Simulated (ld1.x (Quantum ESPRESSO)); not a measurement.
# Pseudopotential generation for oxygen: TM, PBEsol

Aim: build the potential from the settings below, then test how well it stands in for the atom: other configurations, scattering, ghost states and the plane-wave cutoff that it needs.

The numbers are computed with ld1.x (Quantum ESPRESSO) 7.5 (PBEsol, scalar-relativistic, spin-unpolarised reference atom).

## (1) Settings

Typed settings, in words:

```
element                 : oxygen (O, Z = 8)
type                    : norm-conserving Troullier–Martins (Kleinman–Bylander form)
frozen core             : [He]
valence charge          : 6
reference configuration : 2s2 2p4
partial waves           : 2s (bound): rc 0.55 bohr; 2p (bound): rc 1.10 bohr; 3d channel at 0.25 Ry: rc 0.95 bohr
local potential         : all-electron potential smoothed inside 0.40 bohr (lloc = -1)
core correction         : a·sin(br)/r model core inside 0.55 bohr
```

The outer shells as boxes (Hund's rule for the drawing; the calculation is spin-unpolarised):

```
[He] core
2s [↑↓]
2p [↑↓][↑ ][↑ ]
```

## (2) Generating the potential

File O.in:

```
 &input
   title='O', zed=8., rel=1, dft='PBESOL', iswitch=3,
   config='[He] 2s2 2p4 3d-2',
   nld=3, rlderiv=1.20, eminld=-4.0, emaxld=5.0, deld=0.02
 /
 &inputp
   pseudotype=2, tm=.true., lloc=-1, rcloc=0.40,
   nlcc=.true., rcore=0.55,
   file_pseudopw='O.UPF', file_wfcaegen='ae.wfc', file_wfcncgen='nc.wfc', file_beta='beta', file_chi='chi'
 /
3
2S  1  0   2.00   0.00  0.55  0.55  0.0
2P  2  1   4.00   0.00  1.10  1.10  0.0
3D  3  2  -2.00   0.25  0.95  0.95  0.0
 &test
   configts(1)='2s2 2p4'
 /
```

Command:

```bash
$ ld1.x < O.in > O.out
```

The output, O.out (without the banner and most projector matrices):

```text
     Program LD1 v.7.5
     --------------------------- All-electron run ----------------------------

     O
     scalar relativistic calculation

     atomic number is  8.00
     dft =PBESOL   lsd =0 sic =0 latt =0  beta=0.20 tr2=1.0E-14
     Exchange-correlation= PBESOL
                           (   1   4  10   8   0   0   0)
     mesh =1095 r(mesh) =  99.04343 a.u. xmin = -7.00 dx = 0.01250
     1 Ry =  13.60569312 eV, c = 137.03599908

     n l     nl                  e(Ry)          e(Ha)          e(eV)
     1 0     1S 1( 2.00)       -37.6881       -18.8440      -512.7722
     2 0     2S 1( 2.00)        -1.7499        -0.8749       -23.8085
     2 1     2P 1( 4.00)        -0.6596        -0.3298        -8.9741

     final scf error:  7.2E-15 reached in  21 iterations

     Etot =    -149.497955 Ry,     -74.748978 Ha,   -2034.023303 eV

     Ekin =     149.220136 Ry,      74.610068 Ha,    2030.243383 eV
     Encl =    -355.466522 Ry,    -177.733261 Ha,   -4836.368412 eV
     Eh   =      72.766102 Ry,      36.383051 Ha,     990.033250 eV
     Exc  =     -16.017671 Ry,      -8.008836 Ha,    -217.931523 eV

     normalization and overlap integrals

     s(1S/1S) =  1.000000  <r> =   0.1999  <r2> =    0.0540  r(max) =   0.1298
     s(2S/2S) =  1.000000  <r> =   1.1424  <r2> =    1.5888  r(max) =   0.8677
     s(2P/2P) =  1.000000  <r> =   1.2653  <r2> =    2.1329  r(max) =   0.8151

     ------------------------ End of All-electron run ------------------------

     --------------------- Generating NC pseudopotential ---------------------

      Generating local potential from pseudized AE potential:
      Matching radius rcloc =   0.4000

      Local pseudo, rcloc= 0.405 Estimated cut-off energy=   142.68 Ry

      Computing core charge for nlcc:

       r > 0.55 : true rho core
       r < 0.55 : rho core = a sin(br)/r    a=   1.32  b=   4.96

      Integrated core pseudo-charge :   0.18

      Wfc   2S  rcut= 0.546  Using Troullier-Martins method

      Wfc   2P  rcut= 1.100  Using Troullier-Martins method

      Wfc   3D  rcut= 0.947  Using Troullier-Martins method

     ------------------- End of pseudopotential generation -------------------

     [... the all-electron block is printed once more ...]


     Computing logarithmic derivative in   1.19343
     Computing logarithmic derivative in   1.19343
     Computing the partial wave expansion
     R is outside the sphere for l=    0 j= 0.00
     R is outside the sphere for l=    1 j= 0.00
     R is outside the sphere for l=    2 j= 0.00

     ---------------------- Testing the pseudopotential ----------------------

     O
     scalar relativistic calculation

     atomic number is  8.00   valence charge is  6.00
     dft =PBESOL   lsd =0 sic =0 latt =0  beta=0.20 tr2=1.0E-14
     mesh =1095 r(mesh) =  99.04343 xmin = -7.00 dx = 0.01250

     n l     nl             e AE (Ry)        e PS (Ry)    De AE-PS (Ry)
     1 0     2S   1( 2.00)       -1.74989       -1.74983       -0.00006
     2 1     2P   1( 4.00)       -0.65958       -0.65959        0.00001

     eps = 3.9E-15  iter =  4

     Etot =    -149.497955 Ry,     -74.748978 Ha,   -2034.023303 eV
     Etotps =   -31.720859 Ry,     -15.860429 Ha,    -431.584273 eV

     Ekin =      22.466553 Ry,      11.233276 Ha,     305.673025 eV
     Encl =     -77.618289 Ry,     -38.809145 Ha,   -1056.050626 eV
     Ehrt =      27.239221 Ry,      13.619611 Ha,     370.608484 eV
     Ecxc =      -6.740897 Ry,      -3.370449 Ha,     -91.714578 eV
     (Ecc =      -0.196557 Ry,      -0.098278 Ha,      -2.674290 eV)
     Epseu=       2.932553 Ry,       1.466277 Ha,      39.899423 eV

     ---------------------- End of pseudopotential test ----------------------
```

Run time: 1.6 s. Hardware: 1 thread, shared host. (Generation and the later configuration tests together.)

All-electron and pseudo partial waves u(r) = r·R(r), from the program's wave files:

| r (bohr) | 2p AE | 2p PS | 2s AE | 2s PS |
| --- | --- | --- | --- | --- |
| 0.055 | 0.0370 | 0.0170 | -0.3508 | 0.0966 |
| 0.110 | 0.1203 | 0.0665 | -0.4196 | 0.1809 |
| 0.165 | 0.2226 | 0.1439 | -0.3388 | 0.2442 |
| 0.220 | 0.3283 | 0.2420 | -0.1856 | 0.2862 |
| 0.275 | 0.4286 | 0.3520 | -0.0051 | 0.3175 |
| 0.330 | 0.5190 | 0.4642 | 0.1769 | 0.3557 |
| 0.385 | 0.5978 | 0.5698 | 0.3461 | 0.4176 |
| 0.440 | 0.6644 | 0.6616 | 0.4956 | 0.5111 |
| 0.495 | 0.7192 | 0.7354 | 0.6227 | 0.6234 |
| 0.550 | 0.7626 | 0.7897 | 0.7266 | 0.7266 |
| 0.605 | 0.7956 | 0.8258 | 0.8086 | 0.8086 |
| 0.660 | 0.8193 | 0.8465 | 0.8703 | 0.8703 |
| 0.715 | 0.8346 | 0.8556 | 0.9141 | 0.9141 |
| 0.770 | 0.8429 | 0.8566 | 0.9422 | 0.9422 |
| 0.825 | 0.8450 | 0.8526 | 0.9571 | 0.9571 |
| 0.880 | 0.8421 | 0.8454 | 0.9608 | 0.9608 |
| 0.935 | 0.8348 | 0.8359 | 0.9552 | 0.9552 |
| 0.990 | 0.8241 | 0.8243 | 0.9422 | 0.9422 |
| 1.045 | 0.8105 | 0.8105 | 0.9232 | 0.9232 |
| 1.100 | 0.7947 | 0.7947 | 0.8996 | 0.8996 |
| 1.155 | 0.7770 | 0.7770 | 0.8724 | 0.8724 |
| 1.210 | 0.7580 | 0.7580 | 0.8425 | 0.8425 |
| 1.265 | 0.7380 | 0.7380 | 0.8109 | 0.8109 |
| 1.320 | 0.7172 | 0.7172 | 0.7780 | 0.7780 |
| 1.375 | 0.6959 | 0.6959 | 0.7444 | 0.7444 |
| 1.430 | 0.6744 | 0.6744 | 0.7106 | 0.7106 |

## (3) Configuration tests

File O.test.in:

```
 &input
   title='O', zed=8., rel=1, dft='PBESOL', iswitch=2,
   config='[He] 2s2 2p4 3d-2'
 /
 &test
   file_pseudo='O.UPF', nconf=8,
   configts(1)='2s2 2p4',
   configts(2)='2s2 2p3',
   configts(3)='2s2 2p2',
   configts(4)='2s2 2p1',
   configts(5)='2s2 2p3.5',
   configts(6)='2s2 2p0',
   configts(7)='2s1 2p4',
   configts(8)='2s2 2p4.3'
 /
```

Command:

```bash
$ ld1.x < O.test.in > O.test.out
```

O.test.out, the pseudopotential blocks:

```text
     ---------------------- Testing the pseudopotential ----------------------

     O
     scalar relativistic calculation

     atomic number is  8.00   valence charge is  6.00
     dft =PBESOL   lsd =0 sic =0 latt =0  beta=0.20 tr2=1.0E-14
     mesh =1095 r(mesh) =  99.04343 xmin = -7.00 dx = 0.01250

     n l     nl             e AE (Ry)        e PS (Ry)    De AE-PS (Ry)
     1 0     2S   1( 2.00)       -1.74989       -1.74983       -0.00006
     2 1     2P   1( 4.00)       -0.65958       -0.65959        0.00001

     eps = 7.6E-15  iter =  6

     Etot =    -149.497955 Ry,     -74.748978 Ha,   -2034.023303 eV
     Etotps =   -31.720859 Ry,     -15.860429 Ha,    -431.584267 eV

     Ekin =      22.466553 Ry,      11.233277 Ha,     305.673029 eV
     Encl =     -77.618289 Ry,     -38.809145 Ha,   -1056.050624 eV
     Ehrt =      27.239221 Ry,      13.619611 Ha,     370.608483 eV
     Ecxc =      -6.740897 Ry,      -3.370449 Ha,     -91.714578 eV
     (Ecc =      -0.196557 Ry,      -0.098278 Ha,      -2.674290 eV)
     Epseu=       2.932553 Ry,       1.466277 Ha,      39.899423 eV

     ---------------------- End of pseudopotential test ----------------------

     ---------------------- Testing the pseudopotential ----------------------

     O
     scalar relativistic calculation

     atomic number is  8.00   valence charge is  6.00
     dft =PBESOL   lsd =0 sic =0 latt =0  beta=0.20 tr2=1.0E-14
     mesh =1095 r(mesh) =  99.04343 xmin = -7.00 dx = 0.01250

     n l     nl             e AE (Ry)        e PS (Ry)    De AE-PS (Ry)
     1 0     2S   1( 2.00)       -2.90197       -2.90227        0.00029
     2 1     2P   1( 3.00)       -1.79058       -1.78947       -0.00111

     eps = 3.2E-15  iter =  9

     Etot =    -148.295550 Ry,     -74.147775 Ha,   -2017.663744 eV
     Etotps =   -30.518745 Ry,     -15.259373 Ha,    -415.228683 eV
     dEtot_ae =       1.202405 Ry
     dEtot_ps =       1.202113 Ry,   Delta E=       0.000292 Ry

     Ekin =      20.507642 Ry,      10.253821 Ha,     279.020686 eV
     Encl =     -69.292015 Ry,     -34.646007 Ha,    -942.765890 eV
     Ehrt =      20.727833 Ry,      10.363917 Ha,     282.016538 eV
     Ecxc =      -5.847967 Ry,      -2.923984 Ha,     -79.565649 eV
     (Ecc =      -0.196557 Ry,      -0.098278 Ha,      -2.674290 eV)
     Epseu=       3.385762 Ry,       1.692881 Ha,      46.065632 eV

     ---------------------- End of pseudopotential test ----------------------

     ---------------------- Testing the pseudopotential ----------------------

     O
     scalar relativistic calculation

     atomic number is  8.00   valence charge is  6.00
     dft =PBESOL   lsd =0 sic =0 latt =0  beta=0.20 tr2=1.0E-14
     mesh =1095 r(mesh) =  99.04343 xmin = -7.00 dx = 0.01250

     n l     nl             e AE (Ry)        e PS (Ry)    De AE-PS (Ry)
     1 0     2S   1( 2.00)       -4.27257       -4.27164       -0.00093
     2 1     2P   1( 2.00)       -3.16857       -3.16179       -0.00678  !

     eps = 2.3E-15  iter =  7

     Etot =    -145.834981 Ry,     -72.917491 Ha,   -1984.186004 eV
     Etotps =   -28.061438 Ry,     -14.030719 Ha,    -381.795311 eV
     dEtot_ae =       3.662974 Ry
     dEtot_ps =       3.659421 Ry,   Delta E=       0.003553 Ry

     Ekin =      17.055689 Ry,       8.527845 Ha,     232.054473 eV
     Encl =     -58.671362 Ry,     -29.335681 Ha,    -798.264541 eV
     Ehrt =      14.246902 Ry,       7.123451 Ha,     193.838983 eV
     Ecxc =      -4.752930 Ry,      -2.376465 Ha,     -64.666906 eV
     (Ecc =      -0.196557 Ry,      -0.098278 Ha,      -2.674290 eV)
     Epseu=       4.060262 Ry,       2.030131 Ha,      55.242679 eV

     ---------------------- End of pseudopotential test ----------------------

     ---------------------- Testing the pseudopotential ----------------------

     O
     scalar relativistic calculation

     atomic number is  8.00   valence charge is  6.00
     dft =PBESOL   lsd =0 sic =0 latt =0  beta=0.20 tr2=1.0E-14
     mesh =1095 r(mesh) =  99.04343 xmin = -7.00 dx = 0.01250

     n l     nl             e AE (Ry)        e PS (Ry)    De AE-PS (Ry)
     1 0     2S   1( 2.00)       -5.82339       -5.81688       -0.00652  !
     2 1     2P   1( 1.00)       -4.75965       -4.73575       -0.02391  !

     eps = 3.7E-15  iter = 12

     Etot =    -141.887600 Ry,     -70.943800 Ha,   -1930.479141 eV
     Etotps =   -24.127875 Ry,     -12.063938 Ha,    -328.276463 eV
     dEtot_ae =       7.610356 Ry
     dEtot_ps =       7.592984 Ry,   Delta E=       0.017372 Ry

     Ekin =      12.005405 Ry,       6.002703 Ha,     163.341859 eV
     Encl =     -46.011039 Ry,     -23.005519 Ha,    -626.012075 eV
     Ehrt =       8.452341 Ry,       4.226170 Ha,     114.999954 eV
     Ecxc =      -3.530594 Ry,      -1.765297 Ha,     -48.036174 eV
     (Ecc =      -0.196557 Ry,      -0.098278 Ha,      -2.674290 eV)
     Epseu=       4.956012 Ry,       2.478006 Ha,      67.429973 eV

     ---------------------- End of pseudopotential test ----------------------

     ---------------------- Testing the pseudopotential ----------------------

     O
     scalar relativistic calculation

     atomic number is  8.00   valence charge is  6.00
     dft =PBESOL   lsd =0 sic =0 latt =0  beta=0.20 tr2=1.0E-14
     mesh =1095 r(mesh) =  99.04343 xmin = -7.00 dx = 0.01250

     n l     nl             e AE (Ry)        e PS (Ry)    De AE-PS (Ry)
     1 0     2S   1( 2.00)       -2.29511       -2.29530        0.00019
     2 1     2P   1( 3.50)       -1.19118       -1.19093       -0.00025

     eps = 7.6E-15  iter =  7

     Etot =    -149.038299 Ry,     -74.519149 Ha,   -2027.769359 eV
     Etotps =   -31.261220 Ry,     -15.630610 Ha,    -425.330563 eV
     dEtot_ae =       0.459656 Ry
     dEtot_ps =       0.459639 Ry,   Delta E=       0.000018 Ry

     Ekin =      21.665832 Ry,      10.832916 Ha,     294.778668 eV
     Encl =     -73.763086 Ry,     -36.881543 Ha,   -1003.597908 eV
     Ehrt =      24.030323 Ry,      12.015162 Ha,     326.949202 eV
     Ecxc =      -6.325014 Ry,      -3.162507 Ha,     -86.056200 eV
     (Ecc =      -0.196557 Ry,      -0.098278 Ha,      -2.674290 eV)
     Epseu=       3.130724 Ry,       1.565362 Ha,      42.595676 eV

     ---------------------- End of pseudopotential test ----------------------

     ---------------------- Testing the pseudopotential ----------------------

     O
     scalar relativistic calculation

     atomic number is  8.00   valence charge is  6.00
     dft =PBESOL   lsd =0 sic =0 latt =0  beta=0.20 tr2=1.0E-14
     mesh =1095 r(mesh) =  99.04343 xmin = -7.00 dx = 0.01250

     n l     nl             e AE (Ry)        e PS (Ry)    De AE-PS (Ry)
     1 0     2S   1( 2.00)       -7.52500       -7.50260       -0.02240  !
     2 1     2P   1( 0.00)       -6.53515       -6.46656       -0.06859  !

     eps = 5.6E-15  iter = 11

     Etot =    -136.254310 Ry,     -68.127155 Ha,   -1853.834330 eV
     Etotps =   -18.537184 Ry,      -9.268592 Ha,    -252.211241 eV
     dEtot_ae =      13.243645 Ry
     dEtot_ps =      13.183674 Ry,   Delta E=       0.059971 Ry

     Ekin =       5.325005 Ry,       2.662503 Ha,      72.450385 eV
     Encl =     -31.543143 Ry,     -15.771571 Ha,    -429.166321 eV
     Ehrt =       3.869015 Ry,       1.934508 Ha,      52.640635 eV
     Ecxc =      -2.262060 Ry,      -1.131030 Ha,     -30.776888 eV
     (Ecc =      -0.196557 Ry,      -0.098278 Ha,      -2.674290 eV)
     Epseu=       6.073998 Ry,       3.036999 Ha,      82.640949 eV

     ---------------------- End of pseudopotential test ----------------------

     ---------------------- Testing the pseudopotential ----------------------

     O
     scalar relativistic calculation

     atomic number is  8.00   valence charge is  6.00
     dft =PBESOL   lsd =0 sic =0 latt =0  beta=0.20 tr2=1.0E-14
     mesh =1095 r(mesh) =  99.04343 xmin = -7.00 dx = 0.01250

     n l     nl             e AE (Ry)        e PS (Ry)    De AE-PS (Ry)
     1 0     2S   1( 1.00)       -2.91279       -2.91230       -0.00049
     2 1     2P   1( 4.00)       -1.79903       -1.80003        0.00100

     eps = 4.4E-15  iter =  8

     Etot =    -147.182954 Ry,     -73.591477 Ha,   -2002.526110 eV
     Etotps =   -29.406113 Ry,     -14.703056 Ha,    -400.090547 eV
     dEtot_ae =       2.315001 Ry
     dEtot_ps =       2.314746 Ry,   Delta E=       0.000255 Ry

     Ekin =      24.058197 Ry,      12.029098 Ha,     327.328444 eV
     Encl =     -69.508373 Ry,     -34.754187 Ha,    -945.709595 eV
     Ehrt =      20.667308 Ry,      10.333654 Ha,     281.193045 eV
     Ecxc =      -5.835267 Ry,      -2.917633 Ha,     -79.392850 eV
     (Ecc =      -0.196557 Ry,      -0.098278 Ha,      -2.674290 eV)
     Epseu=       1.212023 Ry,       0.606011 Ha,      16.490409 eV

     ---------------------- End of pseudopotential test ----------------------

     ---------------------- Testing the pseudopotential ----------------------

     O
     scalar relativistic calculation

     atomic number is  8.00   valence charge is  6.00
     dft =PBESOL   lsd =0 sic =0 latt =0  beta=0.20 tr2=1.0E-14
     mesh =1095 r(mesh) =  99.04343 xmin = -7.00 dx = 0.01250

     n l     nl             e AE (Ry)        e PS (Ry)    De AE-PS (Ry)
     1 0     2S   1( 2.00)       -1.45769       -1.45748       -0.00020
     2 1     2P   1( 4.30)       -0.37777       -0.37780        0.00003

     eps = 8.6E-15  iter =  7

     Etot =    -149.652787 Ry,     -74.826394 Ha,   -2036.129901 eV
     Etotps =   -31.875710 Ry,     -15.937855 Ha,    -433.691129 eV
     dEtot_ae =      -0.154832 Ry
     dEtot_ps =      -0.154851 Ry,   Delta E=       0.000019 Ry

     Ekin =      22.782024 Ry,      11.391012 Ha,     309.965225 eV
     Encl =     -79.604984 Ry,     -39.802492 Ha,   -1083.080987 eV
     Ehrt =      29.059133 Ry,      14.529567 Ha,     395.369651 eV
     Ecxc =      -6.954724 Ry,      -3.477362 Ha,     -94.623838 eV
     (Ecc =      -0.196557 Ry,      -0.098278 Ha,      -2.674290 eV)
     Epseu=       2.842841 Ry,       1.421420 Ha,      38.678819 eV

     ---------------------- End of pseudopotential test ----------------------
```

Excitation and ionisation energies from 2s2 2p4, with the error of the potential.

```tsv
valence configuration	charge	ΔE all-electron (eV)	error AE − PS (meV)
2s2 2p3	+1	16.360	+4.0
2s2 2p2	+2	49.837	+48
2s2 2p1	+3	103.544	+236
2s2 2p3.5	+0.5	6.254	+0.2
2s2 2p0	+4	180.189	+816
2s1 2p4	+1	31.497	+3.5
2s2 2p4.3	-0.3	-2.107	+0.3
```

## (4) Does it scatter like the atom?

Taken from the files of the generation run. The phase is arctan(r·u′/u) with u = r·R, unwrapped, with energies in Ry. A pole is an energy at which the radial function vanishes at the test radius. The pseudo phase is shifted by a multiple of π to meet the all-electron one at the reference energy. Levels narrower than the energy grid can be missing from the poles. The last column is the largest difference on the grid between −1 and +1 Ry.

```tsv
channel	radius (bohr)	reference (Ry)	poles AE	poles PS	window around the reference with phases within 0.05 rad (Ry)	largest difference near zero (rad)
s	1.19	-1.75	3.03	2.89	the whole range	0.003
p	1.19	-0.66	2.92	2.96	the whole range	0.001
d	1.19	0.25	none	none	the whole range	0.000
```

Phases (rad) along the scan:

| E (Ry) | s AE | s PS | d AE | d PS |
| --- | --- | --- | --- | --- |
| -4.00 | 0.710 | 0.708 | 1.256 | 1.256 |
| -3.52 | 0.532 | 0.529 | 1.245 | 1.245 |
| -3.04 | 0.277 | 0.275 | 1.234 | 1.234 |
| -2.56 | -0.059 | -0.060 | 1.222 | 1.222 |
| -2.08 | -0.425 | -0.425 | 1.208 | 1.208 |
| -1.60 | -0.740 | -0.740 | 1.193 | 1.193 |
| -1.12 | -0.971 | -0.971 | 1.177 | 1.177 |
| -0.64 | -1.132 | -1.133 | 1.158 | 1.158 |
| -0.16 | -1.247 | -1.249 | 1.136 | 1.136 |
| 0.32 | -1.331 | -1.334 | 1.112 | 1.112 |
| 0.80 | -1.396 | -1.399 | 1.084 | 1.084 |
| 1.28 | -1.447 | -1.451 | 1.051 | 1.051 |
| 1.76 | -1.489 | -1.494 | 1.012 | 1.012 |
| 2.24 | -1.524 | -1.529 | 0.966 | 0.966 |
| 2.72 | -1.553 | -1.561 | 0.910 | 0.910 |
| 3.20 | -1.580 | -1.588 | 0.841 | 0.841 |
| 3.68 | -1.603 | -1.614 | 0.755 | 0.756 |
| 4.16 | -1.625 | -1.637 | 0.647 | 0.647 |
| 4.64 | -1.645 | -1.660 | 0.509 | 0.510 |

## (5) Plane-wave convergence, by spherical Bessel functions

This step uses the generator's waves and projectors in a separate script. Basis: spherical Bessel functions vanishing at 20 bohr, q² up to the cutoff; potential fixed at the reference.

All-electron valence levels (Ry): 2s -1.7499, 2p -0.6596. The lowest levels of each channel (Ry) by cutoff; the last column sums, over occupied levels, occupation times the distance from the level at 400 Ry. A positive value at high cutoff is not a bound level.

| cutoff (Ry) | s #1 | p #1 | d #1 | f #1 | Σ f·Δε (mRy) |
| --- | --- | --- | --- | --- | --- |
| 8 | -1.4607 | -0.0532 | 0.0794 | 0.1207 | 2997.5 |
| 15 | -1.4693 | -0.1874 | 0.0794 | 0.1207 | 2443.6 |
| 25 | -1.5212 | -0.3489 | 0.0794 | 0.1207 | 1693.4 |
| 40 | -1.6090 | -0.5151 | 0.0794 | 0.1207 | 853.2 |
| 55 | -1.6438 | -0.6074 | 0.0794 | 0.1207 | 414.3 |
| 90 | -1.6524 | -0.6573 | 0.0794 | 0.1207 | 197.7 |
| 120 | -1.6638 | -0.6593 | 0.0794 | 0.1207 | 166.7 |
| 180 | -1.7169 | -0.6595 | 0.0794 | 0.1207 | 59.7 |
| 260 | -1.7440 | -0.6596 | 0.0794 | 0.1207 | 5.2 |
| 400 | -1.7466 | -0.6596 | 0.0794 | 0.1207 | 0.0 |

The sum stays within 10 mRy from 260 Ry and within 1 mRy only somewhere over 300 Ry. The sum leaves out empty levels, which can need more. Ghost test: no level below the all-electron spectrum of its channel (s, p, d, f tested).

## (6) What came out

```
                                                quantity                   value
               cutoffs for 10 and 1 mRy, occupied levels  260 Ry and over 300 Ry
                                            bound ghosts              none found
                            largest test error (AE − PS)   +816 meV, for 2s2 2p0
largest phase difference near zero energy, channels read               0.003 rad
```

By total energies transferability is poor: the largest error is 816 meV on 180.2 eV, for 2s2 2p0. That test lies far up in energy; among those under 40 eV, nearer to bonding, the largest error is 4.0 meV. By its cutoff, 260 Ry for the looser tolerance, it is very hard. The tighter tolerance needs over 300 Ry, and converged work needs a cutoff nearer that. The slowest occupied level is 2s: taken alone it needs over 300 Ry to come within 1 mRy, against 100 Ry for 2p. No bound ghost shows below the valence levels. Near zero energy the phases of the channels with partial waves agree within 0.003 rad. These are tests on the free atom; a crystal test is still owed.
